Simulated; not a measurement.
**Li started in the widest void in zincblende BeTe, 65 atoms, charge +1**

How high is the barrier for this jump? The start is relaxed, a band joins it to the far end, and PBEsol and HSE06 are the levels used.

All numbers are computed with an electronic-structure code (PAW, plane waves).

## 1. Starting point

65 atoms (32 Be, 32 Te, 1 Li); a = 11.209 Å, b = 11.209 Å, c = 11.209 Å, α = 90.00°, β = 90.00°, γ = 90.00°. All atoms were shaken off their sites by about 0.02 Å along each axis; atoms next to an added one may be pushed further to make room. Defect site 1: (0.375, 0.375, 0.375).

The runs, in order: (2) PBEsol relaxation at the single k point (¼, ¼, ¼), on 1 × NVIDIA GB300 Max-Q with 8 threads of Arm Neoverse-V2; (3) HSE06 single point at the single k point (¼, ¼, ¼), on 1 × NVIDIA GB300 Max-Q with 8 threads of Arm Neoverse-V2; (4) PBEsol band at the single k point (¼, ¼, ¼), on 1 × NVIDIA GB300 Max-Q with 8 threads of Arm Neoverse-V2; (5) HSE06 single point at the single k point (¼, ¼, ¼), on 1 × NVIDIA GB300 Max-Q with 8 threads of Arm Neoverse-V2.

## 2. Relaxation of the positions (PBEsol)

The input, in.yaml:

```yaml
crystal:
  lattice:
    - [11.209443, 0.000000, 0.000000]
    - [0.000000, 11.209443, 0.000000]
    - [0.000000, 0.000000, 11.209443]
  atoms:
    - { symbol: Be, position: [0.998555, 0.999857, 0.001683] }
    - { symbol: Be, position: [0.999262, 0.999560, 0.502158] }
    - { symbol: Be, position: [0.000745, 0.497604, 0.001381] }
    - { symbol: Be, position: [0.000918, 0.500964, 0.499665] }
    - { symbol: Be, position: [0.500682, 0.998285, 0.000006] }
    - { symbol: Be, position: [0.501140, 0.995374, 0.500731] }
    - { symbol: Be, position: [0.498823, 0.501875, 0.997235] }
    - { symbol: Be, position: [0.499924, 0.498682, 0.499711] }
    - { symbol: Be, position: [0.250939, 0.252613, 0.997633] }
    - { symbol: Be, position: [0.250227, 0.252794, 0.502288] }
    - { symbol: Be, position: [0.247318, 0.750526, 0.998885] }
    - { symbol: Be, position: [0.249308, 0.751969, 0.493991] }
    - { symbol: Be, position: [0.750095, 0.249028, 0.001567] }
    - { symbol: Be, position: [0.750177, 0.251480, 0.498124] }
    - { symbol: Be, position: [0.751797, 0.748396, 0.001656] }
    - { symbol: Be, position: [0.749477, 0.751641, 0.502431] }
    - { symbol: Be, position: [0.251058, 0.001906, 0.251709] }
    - { symbol: Be, position: [0.249937, 0.995889, 0.750114] }
    - { symbol: Be, position: [0.251380, 0.499675, 0.251181] }
    - { symbol: Be, position: [0.248987, 0.497495, 0.748616] }
    - { symbol: Be, position: [0.751660, 0.002282, 0.249875] }
    - { symbol: Be, position: [0.750260, 0.999423, 0.750935] }
    - { symbol: Be, position: [0.745797, 0.501294, 0.248657] }
    - { symbol: Be, position: [0.747182, 0.500117, 0.750170] }
    - { symbol: Be, position: [0.001415, 0.245569, 0.249512] }
    - { symbol: Be, position: [0.999873, 0.249847, 0.751224] }
    - { symbol: Be, position: [0.000203, 0.752407, 0.249346] }
    - { symbol: Be, position: [0.999473, 0.751445, 0.748301] }
    - { symbol: Be, position: [0.499643, 0.248563, 0.250271] }
    - { symbol: Be, position: [0.502874, 0.251578, 0.751625] }
    - { symbol: Be, position: [0.501503, 0.748808, 0.249632] }
    - { symbol: Be, position: [0.499353, 0.751346, 0.751435] }
    - { symbol: Te, position: [0.124058, 0.124662, 0.125949] }
    - { symbol: Te, position: [0.122042, 0.124988, 0.624404] }
    - { symbol: Te, position: [0.126527, 0.623846, 0.124797] }
    - { symbol: Te, position: [0.124505, 0.627486, 0.624564] }
    - { symbol: Te, position: [0.623772, 0.123066, 0.123965] }
    - { symbol: Te, position: [0.623979, 0.122714, 0.622417] }
    - { symbol: Te, position: [0.625003, 0.626251, 0.125221] }
    - { symbol: Te, position: [0.625993, 0.625449, 0.625727] }
    - { symbol: Te, position: [0.377126, 0.377668, 0.126079] }
    - { symbol: Te, position: [0.374895, 0.376622, 0.627088] }
    - { symbol: Te, position: [0.375334, 0.875077, 0.128022] }
    - { symbol: Te, position: [0.371868, 0.875222, 0.625623] }
    - { symbol: Te, position: [0.873822, 0.374917, 0.124779] }
    - { symbol: Te, position: [0.877230, 0.376307, 0.624994] }
    - { symbol: Te, position: [0.876350, 0.879588, 0.127025] }
    - { symbol: Te, position: [0.873559, 0.876207, 0.623318] }
    - { symbol: Te, position: [0.376133, 0.126696, 0.373288] }
    - { symbol: Te, position: [0.375487, 0.124176, 0.874975] }
    - { symbol: Te, position: [0.370696, 0.623821, 0.376425] }
    - { symbol: Te, position: [0.374940, 0.623887, 0.876943] }
    - { symbol: Te, position: [0.874929, 0.124905, 0.375205] }
    - { symbol: Te, position: [0.875336, 0.124212, 0.875181] }
    - { symbol: Te, position: [0.875989, 0.624022, 0.376122] }
    - { symbol: Te, position: [0.874301, 0.627669, 0.873606] }
    - { symbol: Te, position: [0.121700, 0.376255, 0.373045] }
    - { symbol: Te, position: [0.122103, 0.373573, 0.876013] }
    - { symbol: Te, position: [0.126367, 0.873265, 0.373680] }
    - { symbol: Te, position: [0.121987, 0.873200, 0.874357] }
    - { symbol: Te, position: [0.626895, 0.375004, 0.373552] }
    - { symbol: Te, position: [0.625422, 0.376821, 0.877677] }
    - { symbol: Te, position: [0.626307, 0.874080, 0.372468] }
    - { symbol: Te, position: [0.623719, 0.875625, 0.873607] }
    - { symbol: Li, position: [0.376211, 0.372762, 0.374032] }
  symmetry: { detect: false }
kpoints:
  mp_grid: { grid: [1, 1, 1], shift: [0.25, 0.25, 0.25] }
hamiltonian:
  xc: pbesol
total_charge: 1
scf:
  occupations: { method: fermi_dirac, width: 0.01 }
relax:
  f_tol: 0.03
  max_steps: 80
  escape_saddle: false
  adjacent_minimum: "off"
output:
  forces: true
  eigenvalues: true
  populations: true
  charged_corrections: { epsilon: 9 }
```

Run with:

```bash
dft run in.yaml --threads 8 --pin off --max-ram 118750MiB --runs-dir r --events-out ev --progress --plain --backend cuda --devices 0,
```

The runs that follow: HSE06 single point; Elastic band between the two sites; HSE06 on the same atoms.

Before running it: what results should come out? Wanted: for each run, top filled to lowest empty.

The runs gave:

| level | time | top filled to lowest empty (eV) |
| --- | --- | --- |
| PBEsol, relaxation | 6 s (GPU) | 2.48 |
| HSE06 | 34 s (GPU) | 3.29 |
| HSE06, at the band's top | 35 s (GPU) | 3.16 |

```
                   quantity                             value
                 relaxation  4 recorded steps, 0.43 eV gained
              largest shift                      0.11 Å (Be8)
barrier forwards, backwards                     0.78, 0.38 eV
                       jump                      Li by 2.42 Å
            band iterations                                 5
    top less start by HSE06                           0.80 eV
```

**Reading.** Relaxation gains 0.43 eV, with shifts up to 0.11 Å (Be8). Part of this undoes the random shake of the start. The PBEsol barrier is 0.78 eV forwards and 0.38 eV back, about 30 times kT at 300 K, without charge corrections. The cell's size and k points aren't converged for it. The program's check left the order of the top open. On the same two geometries HSE06 gives 0.80 eV. At the same k points, PBEsol gives a spacing 0.81 eV smaller than the 3.29 eV of HSE06. In a defect cell this spacing can involve defect levels, so it need not be the gap. Spin–orbit coupling is left out, which matters for the band edges of the heavier elements here.
